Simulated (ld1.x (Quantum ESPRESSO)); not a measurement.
**Pseudopotential generation for terbium: TM, LDA (PW92)**

Do these settings give a usable potential? It is generated, then checked for transferability, scattering, ghosts and hardness.

Program: ld1.x (Quantum ESPRESSO) 7.5. Reference atom: LDA (PW92), scalar-relativistic, spherical and spin-unpolarised. All values are calculated.

## (1) The design

Typed settings, in words:

```
element                 : terbium (Tb, Z = 65)
type                    : norm-conserving Troullier–Martins (Kleinman–Bylander form)
frozen core             : [Xe]
valence charge          : 11
reference configuration : 4f9 5d0 6s0 6p0 (charge +2)
partial waves           : 6s (bound, empty): rc 2.95 bohr; 6p (bound, empty): rc 3.75 bohr; 5d (bound, empty): rc 2.70 bohr; 4f (bound): rc 0.95 bohr
local potential         : all-electron potential smoothed inside 1.15 bohr (lloc = -2)
core correction         : not asked for
```

The nodes and maxima of the atom's own shells, from an earlier all-electron run, set the scale for the radii.

All-electron outer shells of the reference configuration (LDA (PW92), scalar-relativistic, ld1.x):

| shell | level (eV) | outermost node (bohr) | outermost maximum (bohr) |
| --- | --- | --- | --- |
| 5s | -61.67 | 0.64 | 1.18 |
| 5p | -38.91 | 0.69 | 1.35 |
| 4f | -17.13 | – | 0.56 |
| 6s | -14.34 | 1.58 | 3.04 |
| 5d | -13.76 | 0.78 | 1.97 |
| 6p | -9.91 | 1.88 | 3.76 |

## (2) The generation run

Input file Tb.in:

```
 &input
   title='Tb', zed=65., rel=1, dft='PW', iswitch=3,
   config='[Xe] 4f9 5d0 6s0 6p0',
   nld=4, rlderiv=4.05, eminld=-3.0, emaxld=5.0, deld=0.02
 /
 &inputp
   pseudotype=2, tm=.true., lloc=-2, rcloc=1.15,
   nlcc=.false.,
   file_pseudopw='Tb.UPF', file_wfcaegen='ae.wfc', file_wfcncgen='nc.wfc', file_beta='beta', file_chi='chi'
 /
4
6S  1  0   0.00   0.00  2.95  2.95  0.0
6P  2  1   0.00   0.00  3.75  3.75  0.0
5D  3  2   0.00   0.00  2.70  2.70  0.0
4F  4  3   9.00   0.00  0.95  0.95  0.0
 &test
   configts(1)='4f9 5d0 6s0 6p0'
 /
```

Started as:

```console
$ ld1.x < Tb.in > Tb.out
```

The output, Tb.out (without the banner and most projector matrices):

```text
     Program LD1 v.7.5
     --------------------------- All-electron run ----------------------------

     Tb
     scalar relativistic calculation

     atomic number is 65.00
     dft =PW   lsd =0 sic =0 latt =0  beta=0.20 tr2=1.0E-14
     Exchange-correlation= PW
                           (   1   4   0   0   0   0   0)
     mesh =1263 r(mesh) =  99.54529 a.u. xmin = -7.00 dx = 0.01250
     1 Ry =  13.60569312 eV, c = 137.03599908

     n l     nl                  e(Ry)          e(Ha)          e(eV)
     1 0     1S 1( 2.00)     -3809.2745     -1904.6373    -51827.8199
     2 0     2S 1( 2.00)      -632.3869      -316.1934     -8604.0619
     2 1     2P 1( 6.00)      -562.2763      -281.1381     -7650.1581
     3 0     3S 1( 2.00)      -141.0071       -70.5036     -1918.4996
     3 1     3P 1( 6.00)      -119.3871       -59.6935     -1624.3438
     4 0     4S 1( 2.00)       -28.7020       -14.3510      -390.5104
     4 1     4P 1( 6.00)       -21.5810       -10.7905      -293.6251
     3 2     3D 1(10.00)       -91.1612       -45.5806     -1240.3113
     5 0     5S 1( 2.00)        -4.5329        -2.2665       -61.6736
     5 1     5P 1( 6.00)        -2.8600        -1.4300       -38.9118
     4 2     4D 1(10.00)       -11.8075        -5.9038      -160.6498
     4 3     4F 1( 9.00)        -1.2589        -0.6294       -17.1280
     5 2     5D 1( 0.00)        -1.0113        -0.5057       -13.7597
     6 0     6S 1( 0.00)        -1.0537        -0.5269       -14.3366
     6 1     6P 1( 0.00)        -0.7286        -0.3643        -9.9125

     final scf error:  6.4E-15 reached in  25 iterations

     Etot =  -23401.101271 Ry,  -11700.550635 Ha, -318388.202628 eV

     Ekin =   25182.682690 Ry,   12591.341345 Ha,  342627.852689 eV
     Encl =  -57141.857167 Ry,  -28570.928583 Ha, -777454.573089 eV
     Eh   =    9053.729206 Ry,    4526.864603 Ha,  123182.261199 eV
     Exc  =    -495.656000 Ry,    -247.828000 Ha,   -6743.743428 eV

     normalization and overlap integrals

     s(1S/1S) =  1.000000  <r> =   0.0215  <r2> =    0.0006  r(max) =   0.0136
     s(2S/2S) =  1.000000  <r> =   0.0916  <r2> =    0.0099  r(max) =   0.0772
     s(2P/2P) =  1.000000  <r> =   0.0809  <r2> =    0.0080  r(max) =   0.0632
     s(3S/3S) =  1.000000  <r> =   0.2396  <r2> =    0.0656  r(max) =   0.2205
     s(3P/3P) =  1.000000  <r> =   0.2383  <r2> =    0.0658  r(max) =   0.2150
     s(4S/4S) =  1.000000  <r> =   0.5418  <r2> =    0.3315  r(max) =   0.5031
     s(4P/4P) =  1.000000  <r> =   0.5741  <r2> =    0.3751  r(max) =   0.5289
     s(3D/3D) =  1.000000  <r> =   0.2166  <r2> =    0.0551  r(max) =   0.1761
     s(5S/5S) =  1.000000  <r> =   1.3240  <r2> =    1.9743  r(max) =   1.1772
     s(5P/5P) =  1.000000  <r> =   1.5608  <r2> =    2.7683  r(max) =   1.3507
     s(4D/4D) =  1.000000  <r> =   0.6243  <r2> =    0.4527  r(max) =   0.5491
     s(4F/4F) =  1.000000  <r> =   0.8921  <r2> =    1.0793  r(max) =   0.5561
     s(5D/5D) =  1.000000  <r> =   2.4531  <r2> =    7.0313  r(max) =   1.9652
     s(6S/6S) =  1.000000  <r> =   3.3790  <r2> =   12.7731  r(max) =   3.0438
     s(6P/6P) =  1.000000  <r> =   4.1884  <r2> =   19.7034  r(max) =   3.7645

     ------------------------ End of All-electron run ------------------------

     --------------------- Generating NC pseudopotential ---------------------

      Generating local potential from pseudized AE potential:
      Matching radius rcloc =   1.1500
      Enforcing V''(0)=0 (lloc=-2)

      Local pseudo, rcloc= 1.163 Estimated cut-off energy=    23.43 Ry

      Wfc   6S  rcut= 2.932  Using Troullier-Martins method

      Wfc   6P  rcut= 3.764  Using Troullier-Martins method

      Wfc   5D  rcut= 2.720  Using Troullier-Martins method

      Wfc   4F  rcut= 0.952  Using Troullier-Martins method

     ------------------- End of pseudopotential generation -------------------

     [... the all-electron block is printed once more ...]


     Computing logarithmic derivative in   4.03248
     Computing logarithmic derivative in   4.03248
     Computing the partial wave expansion
     R is outside the sphere for l=    0 j= 0.00
     R is outside the sphere for l=    1 j= 0.00
     R is outside the sphere for l=    2 j= 0.00
     R is outside the sphere for l=    3 j= 0.00

     ---------------------- Testing the pseudopotential ----------------------

     Tb
     scalar relativistic calculation

     atomic number is 65.00   valence charge is 11.00
     dft =PW   lsd =0 sic =0 latt =0  beta=0.20 tr2=1.0E-14
     mesh =1263 r(mesh) =  99.54529 xmin = -7.00 dx = 0.01250

     n l     nl             e AE (Ry)        e PS (Ry)    De AE-PS (Ry)
     4 3     4F   1( 9.00)       -1.25888       -1.25876       -0.00012
     3 2     5D   1( 0.00)       -1.01132       -1.01132        0.00000
     1 0     6S   1( 0.00)       -1.05372       -1.05372        0.00000
     2 1     6P   1( 0.00)       -0.72856       -0.72856        0.00000

     eps = 3.1E-16  iter =  7

     Etot =  -23401.101271 Ry,  -11700.550635 Ha, -318388.202628 eV
     Etotps =   -91.289888 Ry,     -45.644944 Ha,   -1242.062206 eV

     Ekin =     309.173790 Ry,     154.586895 Ha,    4206.523713 eV
     Encl =    -288.209162 Ry,    -144.104581 Ha,   -3921.285411 eV
     Ehrt =      84.636789 Ry,      42.318395 Ha,    1151.542181 eV
     Ecxc =     -14.833813 Ry,      -7.416906 Ha,    -201.824306 eV
     Epseu=    -182.057493 Ry,     -91.028747 Ha,   -2477.018384 eV

     ---------------------- End of pseudopotential test ----------------------
```

Run time: 2.4 s. Hardware: 1 thread of Neoverse-V2, shared host. (Generation and the later configuration tests together.)

Partial waves on a coarse radial grid (AE all-electron, PS pseudo):

```csv
r (bohr),6p AE,6p PS
0.188,-0.1108,0.0020
0.375,0.1418,0.0082
0.562,0.1139,0.0184
0.750,-0.0800,0.0330
0.938,-0.2319,0.0520
1.125,-0.2922,0.0755
1.312,-0.2756,0.1036
1.500,-0.2074,0.1367
1.688,-0.1106,0.1745
1.875,-0.0025,0.2167
2.062,0.1061,0.2626
2.250,0.2086,0.3116
2.438,0.3000,0.3617
2.625,0.3776,0.4107
2.812,0.4411,0.4564
3.000,0.4909,0.4966
3.188,0.5273,0.5288
3.375,0.5514,0.5517
3.562,0.5649,0.5649
3.750,0.5692,0.5692
3.938,0.5657,0.5657
4.125,0.5557,0.5557
4.312,0.5406,0.5406
4.500,0.5214,0.5214
4.688,0.4992,0.4992
4.875,0.4749,0.4749
```

(Continued in part 2 of 2.)
